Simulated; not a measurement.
**GdCd3 (AuCu3 type): the equilibrium volume**

Aim: the volume at which the pressure of GdCd3 (AuCu3 type) vanishes. The start comes from a prototype table, not from a measured structure.

Computed with an electronic-structure code (DFT PBE, scalar-relativistic, plane waves, PAW, unless a step's input says otherwise).

5 further runs of the same task are left out: 4 that didn't finish, 1 set aside as unsound or not needed. Runs told in other sessions of the task aren't counted.

### Step 1. The starting structure

It takes space group Pm-3m (No. 221, cubic). The conventional cell has a = 4.492 Å, b = 4.492 Å, c = 4.492 Å, α = 90.00°, β = 90.00°, γ = 90.00°. Around Gd (site symmetry m-3m) lie 12 Cd at 3.18 Å. Around Cd (site symmetry 4/mmm) lie 4 Gd at 3.18 Å and 8 Cd at 3.18 Å.

As a file:

```cif
data_structure
_symmetry_space_group_name_H-M 'P 1'
_symmetry_Int_Tables_number 1
_cell_length_a 4.4922
_cell_length_b 4.4922
_cell_length_c 4.4922
_cell_angle_alpha 90.000
_cell_angle_beta 90.000
_cell_angle_gamma 90.000
_cell_volume 90.65
loop_
_atom_site_label
_atom_site_type_symbol
_atom_site_fract_x
_atom_site_fract_y
_atom_site_fract_z
_atom_site_occupancy
Gd1 Gd 0.00000 0.00000 0.00000 1
Cd1 Cd 0.00000 0.50000 0.50000 1
Cd2 Cd 0.50000 0.50000 0.00000 1
Cd3 Cd 0.50000 0.00000 0.50000 1
```

Starting moments: Gd 7.00 μB.

### Step 2. The first run

Input file input.yaml:

```yaml
crystal:
  lattice:
    - [4.4921674448, 0.0, 0.0]
    - [0.0, 4.4921674448, 0.0]
    - [0.0, 0.0, 4.4921674448]
  atoms:
    - { symbol: Gd, position: [0.0, 0.0, 0.0], spin: 7.0 }
    - { symbol: Cd, position: [0.0, 0.5, 0.5] }
    - { symbol: Cd, position: [0.5, 0.5, 0.0] }
    - { symbol: Cd, position: [0.5, 0.0, 0.5] }
basis:
  ecutwfc: 420
  ecutrho_ratio: 4
kpoints:
  mp_grid: { grid: [8, 8, 8] }
hamiltonian:
  xc: pbe
scf:
  occupations: { method: gaussian, width: 0.05 }
output:
  forces: true
  stress: true
  eigenvalues: true
  populations: true
magnetization:
  spin_polarized: true
```

Command:

```bash
> dft run input.yaml --threads 2 --pin off --max-ram 2662MiB --backend cpu --events-out ev --progress --plain --runs-dir out
```

What it wrote, cut to the lines that bear on the results:

```text
Warning: RAYON_NUM_THREADS=2 ignored (pool sized by the plan → 2); use --threads N
Gd: projections on atomic orbitals take those of the free atom [Kr 4d10] 4f7 5s2 5p6 5d1 6s2, of charge +0.00 (hamiltonian.pseudopotentials.projection_atoms); the dataset's partial waves leave at most 2.5e-4 of an orbital's norm unspanned inside its sphere
[...]
Pseudopotentials: kind: paw
Pseudopotential: Gd, paw, valence charge 18, recommended cutoff 420 eV (normal), Gd.paw
Pseudopotential: Cd, paw, valence charge 20, recommended cutoff 420 eV (normal), Cd.paw
Functional definition: PBE
[...]
Crystal: 4 atoms, lattice volume = 90.650 Å³
Basis set: ecut = 420 eV, 1791 PW (Γ), exchange–correlation on 64×64×64 points (8 copies of the dense FFT grid, shifted against one another)
Bands: 51, of which v1, the nominal top of the filled ones, is band 39 counted from 1 (38 counted from 0)
Symmetry: 48 space group operations
Space group: Pm-3m (ITA 221), of the structure as read, at distance tolerance 4.5e-5 Å
Magnetic group: BNS 221.92 (UNI 1594), of the structure as read, at distance tolerance 4.5e-5 Å
k-points: 35 of 512
[...]
Starting moments: Σ|m| = 7 μB on 1 of 4 sites
[...]
SCF iter   1: F=—  HF=-34096.847187 eV  |F-HF|=—  |Δ(HF+E_count)|=         —  Δρ=2.24e-2 (↑2.05e-2 ↓2.24e-2)  dr2=2.22e0  dr2_m=8.15e-2  M=7.352 μB ∫|m|=7.365 μB  β_m=0.30  ethr=2.84e-3  ⟨swp⟩=1.0  Hψ=15662  notcnv=0
[...]
spin=Collinear: Kerker preconditioning applied to the charge; magnetization (m = ρ↑ − ρ↓) channel mixes plain (no charge-response kernel on spin).
[...]
SCF iter  11: F=-34096.418204 eV  HF=-34096.418204 eV  |F-HF|=8.88e-9  |Δ(HF+E_count)|=   3.39e-7  Δρ=5.86e-6 (↑4.35e-6 ↓5.86e-6)  dr2=4.40e-8  dr2_m=1.07e-8  M=7.729 μB ∫|m|=7.745 μB  ethr=1.28e-10  ⟨swp⟩=8.6  Hψ=15304  notcnv=0
[...]
SCF converged after 11 iterations
Magnetization: 7.7288 μB (42.8644 up, 35.1356 down)
Absolute magnetization: 7.7480 μB (∫|ρ↑−ρ↓|, with the PAW one-centre terms)
Spin contamination: 0.0198 ħ² per cell (⟨S²⟩ above its minimum at these occupations)
Per-site moments (μB) at R_I (Å): [(7.203648065102528, 1.3102823507579544), (0.0479484217858064, 1.3102823507579544), (0.04794842178580752, 1.3102823507579544), (0.0479484217858062, 1.3102823507579544)]
Free energy (F): -34096.418204 eV
[...]
E sigma→0 (E₀):  -34096.415333 eV
Entropy (-TS):   -0.005743 eV (-1.436 meV/atom)
Fermi energy:    14.853496 eV
[...]
--- Forces (eV/Å), atoms counted from 1 ---
  atom   1  Gd    -0.00000000     0.00000000    -0.00000000
  atom   2  Cd     0.00000000    -0.00000000    -0.00000000
  atom   3  Cd    -0.00000000     0.00000000     0.00000000
  atom   4  Cd     0.00000000    -0.00000000     0.00000000
[...]
--- Stress (GPa, compression-positive) ---
        6.158176       0.000000       0.000000
        0.000000       6.158176       0.000000
        0.000000       0.000000       6.158176
  P = ⅓ Tr σ = 6.1582 GPa (61.582 kbar)
--- Band table (eV; the first three rows and the last of 70) ---
[...]
--- Löwdin populations: 4 sites ---
  site symbol       q [e]    m [muB]
     0     Gd     19.1078     7.6601
     1     Cd     19.2353    -0.0217
     2     Cd     19.2353    -0.0217
     3     Cd     19.2353    -0.0217
  spilling = 0.015210 (of n_electrons = 78.000000)
```

Wall time 11 s (2 threads of Arm Neoverse V2, shared host); peak memory 0.54 GiB.

In short: volume 22.663 Å³/atom, pressure 6.16 GPa, no gap, spin moments in the atoms' spheres Gd 7.20 μB.

### Step 3. Volume 23.593 Å³/atom

input.yaml: that of step 2 with these lines changed.

```diff
@@ -2,7 +2,7 @@
   lattice:
-    - [4.4921674448, 0.0, 0.0]
-    - [0.0, 4.4921674448, 0.0]
-    - [0.0, 0.0, 4.4921674448]
+    - [4.552819425, 0.0, 0.0]
+    - [0.0, 4.552819425, 0.0]
+    - [0.0, 0.0, 4.552819425]
   atoms:
-    - { symbol: Gd, position: [0.0, 0.0, 0.0], spin: 7.0 }
+    - { symbol: Gd, position: [0.0, 0.0, 0.0], spin: 7.92 }
     - { symbol: Cd, position: [0.0, 0.5, 0.5] }
```

Command:

```bash
> dft run input.yaml --threads 2 --pin off --max-ram 2662MiB --backend cpu --events-out ev --progress --plain --runs-dir out
```

What it wrote, cut to the lines that bear on the results:

```text
Warning: where an SCF of this run starts from atoms to list the orders of its open shells, Gd (site 0, from 0) starts with 6.64 μB on its 4f shell and 0.64 μB on its 5d shell, in the place of the 7.92 μB that the deck gives it: its open shells can hold no more by Hund's first rule. To [...]
Warning: RAYON_NUM_THREADS=2 ignored (pool sized by the plan → 2); use --threads N
Gd: projections on atomic orbitals take those of the free atom [Kr 4d10] 4f7 5s2 5p6 5d1 6s2, of charge +0.00 (hamiltonian.pseudopotentials.projection_atoms); the dataset's partial waves leave at most 2.5e-4 of an orbital's norm unspanned inside its sphere
[...]
Pseudopotentials: kind: paw
Pseudopotential: Gd, paw, valence charge 18, recommended cutoff 420 eV (normal), Gd.paw
Pseudopotential: Cd, paw, valence charge 20, recommended cutoff 420 eV (normal), Cd.paw
Functional definition: PBE
[...]
Crystal: 4 atoms, lattice volume = 94.372 Å³
[...]
Spin contamination: 0.0209 ħ² per cell (⟨S²⟩ above its minimum at these occupations)
Per-site moments (μB) at R_I (Å): [(7.209364951350483, 1.327973414185827), (0.04897765380986287, 1.327973414185827), (0.0489776538098614, 1.327973414185827), (0.048977653809862874, 1.327973414185827)]
Free energy (F): -34096.526827 eV
[...]
E sigma→0 (E₀):  -34096.523821 eV
Entropy (-TS):   -0.006013 eV (-1.503 meV/atom)
Fermi energy:    14.156949 eV
[...]
--- Forces (eV/Å), atoms counted from 1 ---
  atom   1  Gd    -0.00000000     0.00000000    -0.00000000
  atom   2  Cd     0.00000000     0.00000000    -0.00000000
  atom   3  Cd    -0.00000000     0.00000000    -0.00000000
  atom   4  Cd     0.00000000    -0.00000000     0.00000000
[...]
--- Stress (GPa, compression-positive) ---
        3.301127       0.000000       0.000000
        0.000000       3.301127       0.000000
        0.000000       0.000000       3.301127
  P = ⅓ Tr σ = 3.3011 GPa (33.011 kbar)
--- Band table (eV; the first three rows and the last of 70) ---
[...]
--- Löwdin populations: 4 sites ---
  site symbol       q [e]    m [muB]
     0     Gd     19.0392     7.6696
     1     Cd     19.2547    -0.0232
     2     Cd     19.2547    -0.0232
     3     Cd     19.2547    -0.0232
  spilling = 0.015343 (of n_electrons = 78.000000)
```

It took 12 s on 2 threads of Arm Neoverse V2, shared host; peak memory 0.55 GiB.

This gives: volume 23.593 Å³/atom, pressure 3.30 GPa, metallic, spin moments in the atoms' spheres Gd 7.21 μB.

### Step 4. Volume 24.999 Å³/atom

input.yaml: that of step 3 with these lines changed.

```diff
@@ -2,7 +2,7 @@
   lattice:
-    - [4.552819425, 0.0, 0.0]
-    - [0.0, 4.552819425, 0.0]
-    - [0.0, 0.0, 4.552819425]
+    - [4.641523201, 0.0, 0.0]
+    - [0.0, 4.641523201, 0.0]
+    - [0.0, 0.0, 4.641523201]
   atoms:
-    - { symbol: Gd, position: [0.0, 0.0, 0.0], spin: 7.92 }
+    - { symbol: Gd, position: [0.0, 0.0, 0.0], spin: 7.93 }
     - { symbol: Cd, position: [0.0, 0.5, 0.5] }
```

Command:

```bash
> dft run input.yaml --threads 2 --pin off --max-ram 2662MiB --backend cpu --events-out ev --progress --plain --runs-dir out
```

What it wrote, cut to the lines that bear on the results:

```text
Warning: where an SCF of this run starts from atoms to list the orders of its open shells, Gd (site 0, from 0) starts with 6.64 μB on its 4f shell and 0.64 μB on its 5d shell, in the place of the 7.93 μB that the deck gives it: its open shells can hold no more by Hund's first rule. To [...]
Warning: RAYON_NUM_THREADS=2 ignored (pool sized by the plan → 2); use --threads N
Gd: projections on atomic orbitals take those of the free atom [Kr 4d10] 4f7 5s2 5p6 5d1 6s2, of charge +0.00 (hamiltonian.pseudopotentials.projection_atoms); the dataset's partial waves leave at most 2.5e-4 of an orbital's norm unspanned inside its sphere
[...]
Pseudopotentials: kind: paw
Pseudopotential: Gd, paw, valence charge 18, recommended cutoff 420 eV (normal), Gd.paw
Pseudopotential: Cd, paw, valence charge 20, recommended cutoff 420 eV (normal), Cd.paw
Functional definition: PBE
[...]
Crystal: 4 atoms, lattice volume = 99.996 Å³
[...]
Per-site moments (μB) at R_I (Å): [(7.219017770443215, 1.3538466688154887), (0.051962888936890626, 1.3538466688154887), (0.05196288893689048, 1.3538466688154887), (0.051962888936890474, 1.3538466688154887)]
Free energy (F): -34096.582156 eV
[...]
E sigma→0 (E₀):  -34096.579090 eV
Entropy (-TS):   -0.006133 eV (-1.533 meV/atom)
Fermi energy:    13.205894 eV
[...]
--- Forces (eV/Å), atoms counted from 1 ---
  atom   1  Gd    -0.00000000    -0.00000000    -0.00000000
  atom   2  Cd     0.00000000     0.00000000    -0.00000000
  atom   3  Cd    -0.00000000     0.00000000     0.00000000
  atom   4  Cd     0.00000000    -0.00000000    -0.00000000
[...]
--- Stress (GPa, compression-positive) ---
        0.033266       0.000000       0.000000
        0.000000       0.033266       0.000000
        0.000000       0.000000       0.033266
  P = ⅓ Tr σ = 0.0333 GPa (0.333 kbar)
--- Band table (eV; the first three rows and the last of 70) ---
[...]
--- Löwdin populations: 4 sites ---
  site symbol       q [e]    m [muB]
     0     Gd     18.9425     7.6914
     1     Cd     19.2828    -0.0251
     2     Cd     19.2828    -0.0251
     3     Cd     19.2828    -0.0251
  spilling = 0.015501 (of n_electrons = 78.000000)
```

Wall time 13 s (2 threads of Arm Neoverse V2, shared host); peak memory 0.55 GiB.

Result: volume 24.999 Å³/atom, pressure 0.03 GPa, a metal on this mesh, spin moments in the atoms' spheres Gd 7.22; Cd 0.05 μB.

### Step 5. Pressure against volume so far

| step | level | mesh | relaxed | volume (Å³/atom) | pressure (GPa) |
| --- | --- | --- | --- | --- | --- |
| 2 | PBE | 8×8×8 | nothing | 22.663 | 6.16 |
| 3 | PBE | 8×8×8 | nothing | 23.593 | 3.30 |
| 4 | PBE | 8×8×8 | nothing | 24.999 | 0.03 |

How the cell compares, before and after:

| cell as typed | before | after | change |
| --- | --- | --- | --- |
| a (Å) | 4.492 | 4.642 | +3.3 % |
| b (Å) | 4.492 | 4.642 | +3.3 % |
| c (Å) | 4.492 | 4.642 | +3.3 % |
| volume (Å³/atom) | 22.663 | 24.999 | +10.3 % |
| shortest distance (Å) | 3.176 | 3.282 | +3.3 % |
| space group | Pm-3m | Pm-3m | same |

### Step 6. Outcome

| quantity | value |
| --- | --- |
| volume | 24.999 Å³/atom |
| pressure | 0.03 GPa |
| conventional cell | a = 4.642 Å, b = 4.642 Å, c = 4.642 Å, α = 90.00°, β = 90.00°, γ = 90.00° |
| gap on the mesh | none (metal) |
| spin moments in spheres | Gd 7.22; Cd 0.05 μB |

In words: Over the 3 runs shown the cell moved from 22.66 to 25.00 Å³/atom, a change of +10.3 %, where the pressure is zero within 0.03 GPa. No U acts on the 4f shell, so its levels can lie too near the Fermi level. Spin–orbit coupling is left out, though the cell holds Gd; it splits the 4f levels.
